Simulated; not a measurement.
# MnN2: one candidate structure, part 2 of 3

Where does MnN2 go from the start given, tetragonal zirconia type (P4_2/nmc, No. 137)?

DFT PBE, scalar-relativistic, plane waves, PAW. Earlier steps stand in the parts before.

## 4. The relaxation

File input.yaml:

```yaml
crystal:
  lattice:
    - [3.2787310185, 0.0, 0.0]
    - [0.0, 3.2787310185, 0.0]
    - [0.0, 0.0, 4.8310082335]
  atoms:
    - { symbol: Mn, position: [0.0, 0.0, 0.0], spin: 1.72 }
    - { symbol: Mn, position: [0.5, 0.5, 0.5], spin: 1.72 }
    - { symbol: "N", position: [0.0, 0.5, 0.1953044946], spin: -0.27 }
    - { symbol: "N", position: [0.0, 0.5, 0.6953044946], spin: -0.27 }
    - { symbol: "N", position: [0.5, 0.0, 0.3046955054], spin: -0.27 }
    - { symbol: "N", position: [0.5, 0.0, 0.8046955054], spin: -0.27 }
basis:
  ecutwfc: 420
kpoints:
  mp_grid: { grid: [12, 12, 8] }
hamiltonian:
  xc: pbe
scf:
  occupations: { method: gaussian, width: 0.1 }
output:
  forces: true
  stress: true
  eigenvalues: true
  populations: true
magnetization:
  spin_polarized: true
relax:
  adjacent_minimum: "off"
  f_tol: 0.01
  max_steps: 80
  cell: { stress_tol: 0.05 }
```

Started as:

```bash
> dft run input.yaml --threads 1 --pin off --max-ram 2560MiB --backend cpu --events-out ev --progress --plain --runs-dir out
```

Standard output:

```text
Warning: RAYON_NUM_THREADS=1 ignored (pool sized by the plan → 1); use --threads N
[... 9 set-up lines as earlier in the session ...]
Crystal: 6 atoms, lattice volume = 51.934 Å³
Basis set: ecut = 420 eV, 1025 PW (Γ), exchange–correlation on 48×48×72 points (8 copies of the dense FFT grid, shifted against one another)
Bands: 34, of which v1, the nominal top of the filled ones, is band 25 counted from 1 (24 counted from 0)
[... 1 set-up line as earlier in the session ...]
Space group: P42/nmc (ITA 137), of the structure as read, at distance tolerance 3.7e-5 Å
Magnetic group: BNS 137.507 (UNI 1167), of the structure as read, at distance tolerance 3.7e-5 Å
k-points: 140 of 1152
[... 6 set-up lines as earlier in the session ...]
Starting moments: Σ|m| = 4.52 μB on 6 of 6 sites
[... 2 set-up lines as earlier in the session ...]
SCF iter   1: F=—  HF=-9319.113761 eV  |F-HF|=—  |Δ(HF+E_count)|=         —  Δρ=5.70e-2 (↑5.70e-2 ↓3.43e-2)  dr2=3.52e0  dr2_m=2.22e-1  M=2.678 μB ∫|m|=4.126 μB  β_m=0.30  ethr=3.10e-3  ⟨swp⟩=5.1  Hψ=31994  notcnv=0
Mixer restart at iter 1: flushing history
preconditioner: auto → Kerker (q_TF=auto, 2.711 Å⁻¹)  [metal: Δε(μ)=0.004 eV  Ē_g=8.662 eV  σ=0.100 eV  W_gap=0.02  n_scr=20 (ndim 8)  ℏωp=30.0 eV  f_vac=0.000  D(μ)=3.03/eV (n_scr^D=36)]
spin=Collinear: Kerker preconditioning applied to the charge; magnetization (m = ρ↑ − ρ↓) channel mixes plain (no charge-response kernel on spin).
SCF iter   2: F=—  HF=-9323.704407 eV  |F-HF|=—  |Δ(HF+E_count)|=    4.59e0  Δρ=3.22e-2 (↑3.22e-2 ↓2.38e-2)  dr2=1.21e0  dr2_m=1.01e-1  M=2.632 μB ∫|m|=4.135 μB  β_m=0.47  ethr=3.10e-3  ⟨swp⟩=2.1  Hψ=14321  notcnv=0  defer=823
SCF iter   3: F=—  HF=-9328.279955 eV  |F-HF|=—  |Δ(HF+E_count)|=    4.58e0  Δρ=1.34e-2 (↑1.29e-2 ↓1.34e-2)  dr2=2.55e-1  dr2_m=1.72e-2  M=2.548 μB ∫|m|=4.199 μB  β_m=0.70  ethr=2.42e-3  ⟨swp⟩=2.0  Hψ=11186  notcnv=0  defer=823
SCF iter   4: F=—  HF=-9328.863652 eV  |F-HF|=—  |Δ(HF+E_count)|=         —  Δρ=1.03e-2 (↑3.67e-3 ↓1.03e-2)  dr2=7.59e-2  dr2_m=8.87e-3  M=2.459 μB ∫|m|=4.460 μB  β_m=0.70  ethr=5.09e-4  ⟨swp⟩=2.7  Hψ=17128  notcnv=0  defer=835
Mixer restart at iter 4: flushing history
SCF iter   5: F=—  HF=-9328.899244 eV  |F-HF|=—  |Δ(HF+E_count)|=   3.56e-2  Δρ=5.56e-3 (↑5.56e-3 ↓4.15e-3)  dr2=8.24e-3  dr2_m=8.79e-3  M=2.479 μB ∫|m|=4.566 μB  β_m=0.80  ethr=1.52e-4  ⟨swp⟩=2.8  Hψ=17585  notcnv=0  defer=840
SCF iter   6: F=—  HF=-9328.903500 eV  |F-HF|=—  |Δ(HF+E_count)|=   4.26e-3  Δρ=2.68e-3 (↑1.19e-3 ↓2.68e-3)  dr2=5.70e-3  dr2_m=6.72e-4  M=2.471 μB ∫|m|=4.585 μB  β_m=0.88  ethr=1.65e-5  ⟨swp⟩=2.0  Hψ=18394  notcnv=0  defer=841
SCF iter   7: F=—  HF=-9328.905335 eV  |F-HF|=—  |Δ(HF+E_count)|=   1.84e-3  Δρ=1.62e-3 (↑1.62e-3 ↓9.51e-4)  dr2=3.19e-3  dr2_m=5.87e-5  M=2.479 μB ∫|m|=4.637 μB  β_m=0.94  ethr=1.14e-5  ⟨swp⟩=2.5  Hψ=17688  notcnv=0  defer=841
SCF iter   8: F=—  HF=-9328.905436 eV  |F-HF|=—  |Δ(HF+E_count)|=   1.01e-4  Δρ=2.27e-4 (↑1.92e-4 ↓2.27e-4)  dr2=1.00e-4  dr2_m=1.91e-6  M=2.475 μB ∫|m|=4.627 μB  β_m=0.97  ethr=6.38e-6  ⟨swp⟩=2.6  Hψ=15143  notcnv=0  defer=841
SCF iter   9: F=—  HF=-9328.905538 eV  |F-HF|=—  |Δ(HF+E_count)|=   1.02e-4  Δρ=1.06e-4 (↑1.06e-4 ↓9.87e-5)  dr2=1.93e-5  dr2_m=3.09e-7  M=2.474 μB ∫|m|=4.629 μB  β_m=0.99  ethr=2.00e-7  ⟨swp⟩=2.1  Hψ=13391  notcnv=0  defer=841
SCF iter  10: F=—  HF=-9328.905559 eV  |F-HF|=—  |Δ(HF+E_count)|=   2.09e-5  Δρ=3.41e-5 (↑1.49e-5 ↓3.41e-5)  dr2=1.23e-6  dr2_m=1.09e-7  M=2.474 μB ∫|m|=4.631 μB  β_m=0.99  ethr=3.86e-8  ⟨swp⟩=2.0  Hψ=14156  notcnv=0  defer=841
SCF iter  11: F=—  HF=-9328.905560 eV  |F-HF|=—  |Δ(HF+E_count)|=   7.91e-7  Δρ=5.16e-6 (↑5.16e-6 ↓3.85e-6)  dr2=1.04e-8  dr2_m=6.98e-9  M=2.474 μB ∫|m|=4.630 μB  β_m=1.00  ethr=2.45e-9  ⟨swp⟩=2.0  Hψ=14063  notcnv=0  defer=841
SCF iter  12: F=-9328.905560 eV  HF=-9328.905560 eV  |F-HF|=2.75e-8  |Δ(HF+E_count)|=   1.47e-8  Δρ=4.30e-6 (↑4.30e-6 ↓3.32e-6)  dr2=2.91e-8  dr2_m=1.45e-10  M=2.474 μB ∫|m|=4.630 μB  ethr=2.08e-11  ⟨swp⟩=7.0  Hψ=33916  notcnv=0
SCF 1 converged in 12 iterations: F = -9328.905560 eV  dr2 = 2.91e-8
relax step   1: F+E_penalty+E_count = -9328.90556012 eV  Δ(F+E_penalty+E_count) = +0.000e0 eV  max|allowed force component| = 1.747e-2 eV/Å  Δτ_max = 0.0000 Å  P = -0.478 GPa  Ω = 51.934 Å³  (12 SCF iters, dr2 threshold 1.00e-7 eV, accepted)
Crystal: 6 atoms, lattice volume = 51.888 Å³
Initial density: handed on by an earlier stage of this run
Starting moments: Σ|m| = 4.52 μB on 6 of 6 sites; this step starts from the density that it was given
Initial wavefunctions: those handed on with the density
iter 1 solved again at ethr=1.84e-7 eV; its pass at ethr=3.10e-3 eV (dr2=9.21e-5 eV) is discarded
SCF iter   1: F=—  HF=-9328.905957 eV  |F-HF|=—  |Δ(HF+E_count)|=         —  Δρ=4.82e-4 (↑4.82e-4 ↓2.35e-4)  dr2=9.17e-5  dr2_m=4.05e-5  M=2.469 μB ∫|m|=4.620 μB  β_m=0.65  ethr=1.84e-7  ⟨swp⟩=2.0  Hψ=39756  notcnv=0
preconditioner: auto → none  [metal: Δε(μ)=0.003 eV  Ē_g=8.216 eV  σ=0.100 eV  W_gap=0.02  n_scr=6 (ndim 8)  ℏωp=30.1 eV  f_vac=0.010  D(μ)=2.94/eV (n_scr^D=28)]
SCF iter   2: F=—  HF=-9328.905978 eV  |F-HF|=—  |Δ(HF+E_count)|=   2.14e-5  Δρ=2.20e-4 (↑2.20e-4 ↓2.18e-4)  dr2=7.72e-5  dr2_m=6.13e-7  M=2.470 μB ∫|m|=4.623 μB  β_m=0.37  ethr=1.83e-7  ⟨swp⟩=2.0  Hψ=16528  notcnv=0
SCF iter   3: F=—  HF=-9328.905975 eV  |F-HF|=—  |Δ(HF+E_count)|=   3.60e-6  Δρ=1.28e-4 (↑1.11e-4 ↓1.28e-4)  dr2=1.51e-6  dr2_m=5.80e-6  M=2.469 μB ∫|m|=4.621 μB  β_m=0.63  ethr=1.54e-7  ⟨swp⟩=2.8  Hψ=16234  notcnv=0
SCF iter   4: F=—  HF=-9328.905992 eV  |F-HF|=—  |Δ(HF+E_count)|=   1.69e-5  Δρ=6.39e-5 (↑1.76e-5 ↓6.39e-5)  dr2=1.48e-6  dr2_m=6.74e-7  M=2.469 μB ∫|m|=4.619 μB  β_m=0.74  ethr=3.02e-9  ⟨swp⟩=2.0  Hψ=15169  notcnv=0
SCF iter   5: F=—  HF=-9328.905995 eV  |F-HF|=—  |Δ(HF+E_count)|=   2.87e-6  Δρ=2.38e-5 (↑2.38e-5 ↓2.31e-5)  dr2=6.03e-8  dr2_m=2.32e-7  M=2.469 μB ∫|m|=4.617 μB  β_m=0.82  ethr=2.96e-9  ⟨swp⟩=2.0  Hψ=16578  notcnv=0
SCF iter   6: F=—  HF=-9328.905995 eV  |F-HF|=—  |Δ(HF+E_count)|=   1.28e-7  Δρ=6.01e-6 (↑6.01e-6 ↓5.77e-6)  dr2=3.70e-8  dr2_m=6.44e-9  M=2.469 μB ∫|m|=4.616 μB  β_m=0.91  ethr=1.21e-10  ⟨swp⟩=2.5  Hψ=18014  notcnv=0
SCF iter   7: F=-9328.905995 eV  HF=-9328.905995 eV  |F-HF|=2.93e-8  |Δ(HF+E_count)|=   5.06e-8  Δρ=4.44e-6 (↑4.44e-6 ↓3.49e-6)  dr2=3.16e-8  dr2_m=1.69e-10  M=2.469 μB ∫|m|=4.616 μB  ethr=7.40e-11  ⟨swp⟩=1.8  Hψ=28598  notcnv=0
SCF 2 converged in 7 iterations: F = -9328.905995 eV  dr2 = 3.16e-8
relax step   2: F+E_penalty+E_count = -9328.90599467 eV  Δ(F+E_penalty+E_count) = -4.345e-4 eV  max|allowed force component| = 1.481e-2 eV/Å  Δτ_max = 0.0001 Å  P = -0.244 GPa  Ω = 51.888 Å³  energy of the carried Pulay correction = +1.910e-4 eV  (7 SCF iters, dr2 threshold 6.00e-7 eV, accepted)
Crystal: 6 atoms, lattice volume = 51.808 Å³
iter 1 solved again at ethr=1.90e-6 eV; its pass at ethr=3.10e-3 eV (dr2=9.51e-4 eV) is discarded
SCF iter   1: F=—  HF=-9328.906574 eV  |F-HF|=—  |Δ(HF+E_count)|=         —  Δρ=1.57e-3 (↑1.57e-3 ↓1.13e-3)  dr2=9.47e-4  dr2_m=5.24e-4  M=2.444 μB ∫|m|=4.590 μB  β_m=0.65  ethr=1.90e-6  ⟨swp⟩=2.0  Hψ=41151  notcnv=0
preconditioner: auto → none  [metal: Δε(μ)=0.007 eV  Ē_g=8.232 eV  σ=0.100 eV  W_gap=0.04  n_scr=6 (ndim 8)  ℏωp=30.1 eV  f_vac=0.010  D(μ)=2.90/eV (n_scr^D=28)]
SCF iter   2: F=—  HF=-9328.906742 eV  |F-HF|=—  |Δ(HF+E_count)|=   1.68e-4  Δρ=7.13e-4 (↑6.01e-4 ↓7.13e-4)  dr2=6.04e-4  dr2_m=2.30e-5  M=2.446 μB ∫|m|=4.596 μB  β_m=0.41  ethr=1.89e-6  ⟨swp⟩=2.0  Hψ=16039  notcnv=0
SCF iter   3: F=—  HF=-9328.906755 eV  |F-HF|=—  |Δ(HF+E_count)|=   1.30e-5  Δρ=4.48e-4 (↑4.48e-4 ↓4.40e-4)  dr2=2.30e-5  dr2_m=7.61e-5  M=2.444 μB ∫|m|=4.589 μB  β_m=0.55  ethr=1.21e-6  ⟨swp⟩=2.9  Hψ=16762  notcnv=0
SCF iter   4: F=—  HF=-9328.906852 eV  |F-HF|=—  |Δ(HF+E_count)|=   9.64e-5  Δρ=2.34e-4 (↑1.15e-4 ↓2.34e-4)  dr2=8.53e-6  dr2_m=1.38e-5  M=2.443 μB ∫|m|=4.584 μB  β_m=0.74  ethr=4.59e-8  ⟨swp⟩=2.0  Hψ=14292  notcnv=0
SCF iter   5: F=—  HF=-9328.906888 eV  |F-HF|=—  |Δ(HF+E_count)|=   3.62e-5  Δρ=9.20e-5 (↑9.20e-5 ↓7.68e-5)  dr2=9.78e-7  dr2_m=2.99e-6  M=2.442 μB ∫|m|=4.578 μB  β_m=0.82  ethr=1.71e-8  ⟨swp⟩=2.0  Hψ=16607  notcnv=0
SCF iter   6: F=—  HF=-9328.906891 eV  |F-HF|=—  |Δ(HF+E_count)|=   2.90e-6  Δρ=1.61e-5 (↑1.61e-5 ↓1.55e-5)  dr2=1.30e-7  dr2_m=6.79e-8  M=2.442 μB ∫|m|=4.575 μB  β_m=0.84  ethr=1.96e-9  ⟨swp⟩=2.7  Hψ=17436  notcnv=0
SCF iter   7: F=-9328.906891 eV  HF=-9328.906891 eV  |F-HF|=1.25e-7  |Δ(HF+E_count)|=   4.26e-8  Δρ=1.14e-5 (↑5.79e-6 ↓1.14e-5)  dr2=1.43e-7  dr2_m=7.31e-9  M=2.442 μB ∫|m|=4.575 μB  ethr=2.59e-10  ⟨swp⟩=2.0  Hψ=31646  notcnv=0
SCF 3 converged in 7 iterations: F = -9328.906891 eV  dr2 = 1.43e-7
relax step   3: F+E_penalty+E_count = -9328.90689072 eV  Δ(F+E_penalty+E_count) = -8.961e-4 eV  max|allowed force component| = 5.757e-3 eV/Å  Δτ_max = 0.0015 Å  P = +0.291 GPa  Ω = 51.808 Å³  energy of the carried Pulay correction = +5.300e-4 eV  (7 SCF iters, dr2 threshold 3.93e-7 eV, accepted)
[... 11 lines left out ...]
relax step   4: F+E_penalty+E_count = -9328.90694998 eV  Δ(F+E_penalty+E_count) = -5.926e-5 eV  max|allowed force component| = 1.972e-3 eV/Å  Δτ_max = 0.0016 Å  P = +0.271 GPa  Ω = 51.839 Å³  energy of the carried Pulay correction = +4.010e-4 eV  (7 SCF iters, dr2 threshold 4.67e-7 eV, accepted)
[... 12 lines left out ...]
relax step   5: F+E_penalty+E_count = -9328.90670945 eV  Δ(F+E_penalty+E_count) = +2.405e-4 eV  max|allowed force component| = 4.652e-4 eV/Å  Δτ_max = 0.0015 Å  P = -0.008 GPa  Ω = 51.911 Å³  energy of the carried Pulay correction = +9.379e-5 eV  (7 SCF iters, dr2 threshold 1.86e-7 eV, accepted)
[... 11 lines left out ...]
relax step   6: F+E_penalty+E_count = -9328.90682358 eV  Δ(F+E_penalty+E_count) = -1.141e-4 eV  max|allowed force component| = 3.903e-4 eV/Å  Δτ_max = 0.0000 Å  P = -0.008 GPa  Ω = 51.911 Å³  stress off target by 7.81e-2 GPa  SCF on the basis re-selected at this cell (its energy is not comparable with the rows above)  (7 SCF iters)
[... 13 lines left out ...]
relax step   7: F+E_penalty+E_count = -9328.90682633 eV  Δ(F+E_penalty+E_count) = -2.743e-6 eV  max|allowed force component| = 1.011e-4 eV/Å  Δτ_max = 0.0002 Å  P = +0.002 GPa  Ω = 51.917 Å³  energy of the carried Pulay correction = -2.381e-5 eV  (8 SCF iters, dr2 threshold 1.52e-8 eV, accepted)
iter 1 solved again at ethr=4.40e-8 eV; its pass at ethr=3.10e-3 eV (dr2=2.20e-5 eV) is discarded
SCF iter   1: F=—  HF=-9328.906869 eV  |F-HF|=—  |Δ(HF+E_count)|=         —  Δρ=4.83e-6 (↑4.00e-6 ↓4.83e-6)  dr2=3.02e-9  dr2_m=7.03e-10  M=2.419 μB ∫|m|=4.571 μB  β_m=0.65  ethr=4.40e-8  ⟨swp⟩=3.4  Hψ=60251  notcnv=0
eigensolver tolerance schedule: the retry pair's looser diagonalisation over-reported the residual by 7269.32 of it (diagonalisation noise at 0.11 of the residual, at the tolerance the schedule requests for it); recorded, not acted on — ethr = c·dr2/N_el stays at c = 1.0e-1
preconditioner: auto → none  [metal: Δε(μ)=0.004 eV  Ē_g=8.213 eV  σ=0.100 eV  W_gap=0.02  n_scr=6 (ndim 8)  ℏωp=30.0 eV  f_vac=0.010  D(μ)=2.77/eV (n_scr^D=28)]
SCF iter   2: F=—  HF=-9328.906867 eV  |F-HF|=—  |Δ(HF+E_count)|=   2.15e-6  Δρ=1.80e-6 (↑1.56e-6 ↓1.80e-6)  dr2=6.39e-10  dr2_m=1.02e-10  M=2.419 μB ∫|m|=4.571 μB  β_m=0.57  ethr=6.05e-12  ⟨swp⟩=3.0  Hψ=19455  notcnv=0
SCF iter   3: F=—  HF=-9328.906867 eV  |F-HF|=—  |Δ(HF+E_count)|=   2.20e-9  Δρ=7.60e-7 (↑5.81e-7 ↓7.60e-7)  dr2=1.28e-10  dr2_m=1.09e-11  M=2.419 μB ∫|m|=4.571 μB  β_m=0.64  ethr=1.28e-12  ⟨swp⟩=2.0  Hψ=14290  notcnv=0
SCF iter   4: F=—  HF=-9328.906867 eV  |F-HF|=—  |Δ(HF+E_count)|=  4.98e-10  Δρ=4.01e-7 (↑4.01e-7 ↓1.62e-7)  dr2=8.70e-11  dr2_m=1.58e-11  M=2.419 μB ∫|m|=4.571 μB  β_m=0.57  ethr=1.00e-12  ⟨swp⟩=2.5  Hψ=14847  notcnv=0
SCF iter   5: F=—  HF=-9328.906867 eV  |F-HF|=—  |Δ(HF+E_count)|=  1.82e-12  Δρ=4.56e-8 (↑4.56e-8 ↓4.47e-8)  dr2=5.13e-13  dr2_m=4.19e-13  M=2.419 μB ∫|m|=4.571 μB  β_m=0.59  ethr=1.00e-12  ⟨swp⟩=1.0  Hψ=9520  notcnv=0
SCF iter   6: F=-9328.906867 eV  HF=-9328.906867 eV  |F-HF|=2.36e-11  |Δ(HF+E_count)|=  1.82e-12  Δρ=1.26e-7 (↑1.11e-7 ↓1.26e-7)  dr2=2.87e-11  dr2_m=1.45e-13  M=2.419 μB ∫|m|=4.571 μB  ethr=1.00e-12  ⟨swp⟩=2.0  Hψ=25380  notcnv=0
SCF 8 converged in 6 iterations: F = -9328.906867 eV  dr2 = 2.87e-11
relax step   8: F+E_penalty+E_count = -9328.90686692 eV  Δ(F+E_penalty+E_count) = -4.060e-5 eV  max|allowed force component| = 1.053e-4 eV/Å  Δτ_max = 0.0000 Å  P = +0.002 GPa  Ω = 51.917 Å³  stress off target by 1.11e-2 GPa  SCF on the basis re-selected at this cell (its energy is not comparable with the rows above)  (6 SCF iters)
basis re-selected at this cell: Δ(F+E_penalty+E_count) = -4.060e-5 eV, ΔP = +0.000 GPa vs the last step (what re-selecting the basis moved, of the pressure what is left beyond the Pulay correction that the steps carried, after the strain that the cell walked since its last selection, with what the two solves' SCF thresholds leave and, on support functions, any second-order correction that the steps lacked; it is no measure of the basis error at this ecutwfc). This SCF's stress stands 1.11e-2 GPa from its target on what of the cell is left free (relax.cell.stress_tol is 5.00e-2 GPa) and its largest allowed force component is 1.05e-4 eV/Å (relax.f_tol is 1.00e-2 eV/Å): within both
SCF converged after 6 iterations
Magnetization: 2.4186 μB (26.2093 up, 23.7907 down)
Absolute magnetization: 4.5712 μB (∫|ρ↑−ρ↓|, with the PAW one-centre terms)
Spin contamination: 0.4861 ħ² per cell (⟨S²⟩ above its minimum at these occupations)
Per-site moments (μB) at R_I (Å): [(1.4949237145056182, 0.77816839842144), (1.4949237145056178, 0.7781683984214399), (-0.23413323488831103, 0.77816839842144), (-0.23413323488831106, 0.7781683984214399), (-0.23413323488831095, 0.77816839842144), (-0.23413323488831098, 0.7781683984214401)]
Free energy (F): -9328.906867 eV
Harris-Foulkes:  -9328.906867 eV  (|F-HF|=2.36e-11)
Internal energy: -9328.893018 eV  (E = F + TS)
E sigma→0 (E₀):  -9328.899943 eV
Entropy (-TS):   -0.013849 eV (-2.308 meV/atom)
Fermi energy:    12.987153 eV
--- Per-component energies (eV) ---
  E_band       = -457.083518
  E_kinetic    = 1117.144708
  E_local      = -4608.373042  (includes V_loc(G=0)·N_el)
  E_nonlocal   = 656.370384
  E_hartree    = 1811.832022
  E_xc         = -466.371899
  E_vxc        = -594.918328  (∫ρ·V_xc dr)
  E_paw        = -3094.859966  (= ΣΔE_a)
  E_vpaw       = -650.971260  (= ΣTr[D̂ρ^β])
  E_aug_tail   = 0.000335  (compensation charges beyond the density's cutoff)
  E_ewald      = -4744.635561
  E_smearing   = -0.013849  (= −TS)
  E_closure    = -0.000000  (closes the sum)
  Σ components = -9328.906867   (vs F -9328.906867, Δ=0.00e0)
--- Forces (eV/Å), atoms counted from 1 ---
  atom   1  Mn    -0.00000000     0.00000000     0.00000000
  atom   2  Mn    -0.00000000     0.00000000    -0.00000000
  atom   3  N      0.00000000     0.00000000    -0.00010527
  atom   4  N      0.00000000     0.00000000    -0.00010527
  atom   5  N      0.00000000     0.00000000     0.00010527
  atom   6  N      0.00000000     0.00000000     0.00010527
  max |Σ_I F_I| component: 2.78e-17 eV/Å
--- Stress (GPa, compression-positive) ---
       -0.001956       0.000000       0.000000
        0.000000      -0.001956       0.000000
        0.000000       0.000000       0.011070
  P = ⅓ Tr σ = 0.0024 GPa (0.024 kbar)
--- Band table (eV; the first three rows and the last of 280) ---
  k-point 0 ↑: bands = ["-67.9705", "-67.9666", "-36.7393", "-36.6990", "-36.6723", "-36.6723", "-36.6588", "-36.6588", "-4.2944", "-1.5388", "-0.0051", "1.4905", "6.6426", "6.6935", "6.8375", "6.8375", "8.7648", "8.7648", "9.7951", "9.7951", "9.9349", "10.9056", "11.2406", "11.8160", "12.7578", "14.2512", "14.2512", "14.9088", "15.5133", "16.1593", "16.1593", "16.2346", "16.2346", "16.5255"]
  k-point 1 ↑: bands = ["-67.9704", "-67.9667", "-36.7377", "-36.7005", "-36.6717", "-36.6717", "-36.6593", "-36.6593", "-4.2224", "-1.7151", "0.0477", "1.4659", "6.4370", "6.8596", "6.8596", "7.2712", "8.5603", "8.5603", "9.8077", "10.0546", "10.0546", "10.9180", "11.2275", "11.8736", "12.5471", "14.2619", "14.2619", "14.5135", "15.6884", "15.6884", "15.7654", "16.5179", "16.5760", "16.5760"]
  k-point 2 ↑: bands = ["-67.9699", "-67.9671", "-36.7334", "-36.7049", "-36.6703", "-36.6703", "-36.6608", "-36.6608", "-4.0099", "-2.1514", "0.2023", "1.3357", "6.6569", "6.9228", "6.9228", "8.1161", "8.2165", "8.2165", "9.4242", "10.5451", "10.5451", "10.9535", "11.1903", "11.9619", "12.0451", "13.8655", "14.2727", "14.2727", "15.1439", "15.1439", "16.0521", "16.4933", "16.8021", "16.8021"]
  k-point 139 ↓: bands = ["-66.0398", "-66.0398", "-34.8553", "-34.8553", "-34.8553", "-34.8553", "-34.7660", "-34.7660", "-1.0976", "-1.0976", "-1.0976", "-1.0976", "6.2451", "6.2451", "6.7236", "6.7236", "9.7929", "9.7929", "9.7929", "9.7929", "10.4736", "10.4736", "12.9780", "12.9780", "14.3349", "14.3349", "14.8388", "14.8388", "15.0535", "15.0535", "15.0535", "15.0535", "17.2623", "17.2623"]
--- Relaxed structure (6 steps of the walk, 6 accepted, 2 SCFs on fresh bases) ---
  F+E_penalty+E_count = -9328.90686692 eV   max|allowed force component| = 1.053e-4 eV/Å   (the final SCF, on the basis selected at the relaxed cell)
  cell:  # Å, volume = 51.9166 Å³
    - [3.262102767371382, -4.2312611604937786e-34, 0.0]
    - [-8.462522320987556e-35, 3.262102767371382, 0.0]
    - [0.0, 0.0, 4.8787792257694385]
  atoms:
    - { symbol: Mn, position: [6.730636686852412e-36, 9.178140936616926e-37, 7.480855065734488e-21] }
    - { symbol: Mn, position: [0.49999999999999994, 0.49999999999999994, 0.49999999999999994] }
    - { symbol: N, position: [6.730636686852414e-36, 0.49999999999999994, 0.19428193828074805] }
    - { symbol: N, position: [-1.3461273373704822e-35, 0.49999999999999994, 0.6942819382807479] }
    - { symbol: N, position: [0.49999999999999994, 9.178140936616892e-37, 0.30571806171925187] }
    - { symbol: N, position: [0.49999999999999994, -9.178140936616892e-37, 0.8057180617192519] }
--- Löwdin populations: 6 sites ---
  site symbol       q [e]    m [muB]
     0     Mn     13.9492     1.7471
     1     Mn     13.9492     1.7471
     2      N      5.4854    -0.2758
     3      N      5.4854    -0.2758
     4      N      5.4854    -0.2758
     5      N      5.4854    -0.2758
  spilling = 0.003202 (of n_electrons = 50.000000)
```

It took 4.4 min on 1 thread of Arm Neoverse V2, shared host; peak memory 0.61 GiB.

The steps of the relaxation:

```
step  E - E(step 1) (eV/cell)  largest force component (eV/Å)  pressure (GPa)  volume (Å³)
   1                   0.0000                          0.0175           -0.48        51.93
   2                  -0.0004                          0.0148           -0.24        51.89
   3                  -0.0013                          0.0058            0.29        51.81
   4                  -0.0014                          0.0020            0.27        51.84
   5                  -0.0011                          0.0005           -0.01        51.91
   6                  -0.0013                          0.0004           -0.01        51.91
   7                  -0.0013                          0.0001            0.00        51.92
   8                  -0.0013                          0.0001            0.00        51.92
```

Step 1 is the start. Steps 6, 8 each repeat the geometry before them on a plane-wave basis chosen anew, so the energy can jump there without any move.

|  | before | after | change |
| --- | --- | --- | --- |
| a (Å) | 3.279 | 3.262 | -0.5 % |
| b (Å) | 3.279 | 3.262 | -0.5 % |
| c (Å) | 4.831 | 4.879 | +1.0 % |
| volume (Å³/atom) | 8.66 | 8.65 | 0.0 % |
| shortest distance (Å) | 1.891 | 1.886 | -0.3 % |
| space group (0.01 Å) | P4_2/nmc | P4_2/nmc | same |

Forces and stress were held to the start's 16 operations: a distortion of lower symmetry was not tested.

Site by site:

| atom | moment in the atom's sphere (μB) | Löwdin electrons |
| --- | --- | --- |
| Mn1 | 1.49 | 13.95 |
| Mn2 | 1.49 | 13.95 |
| N3 | -0.23 | 5.49 |
| N4 | -0.23 | 5.49 |
| N5 | -0.23 | 5.49 |
| N6 | -0.23 | 5.49 |

The Löwdin counts miss 0.16 of the 50 electrons, which the atomic orbitals do not span, so they are no charges.

(Part 2 of 3 ends here.)
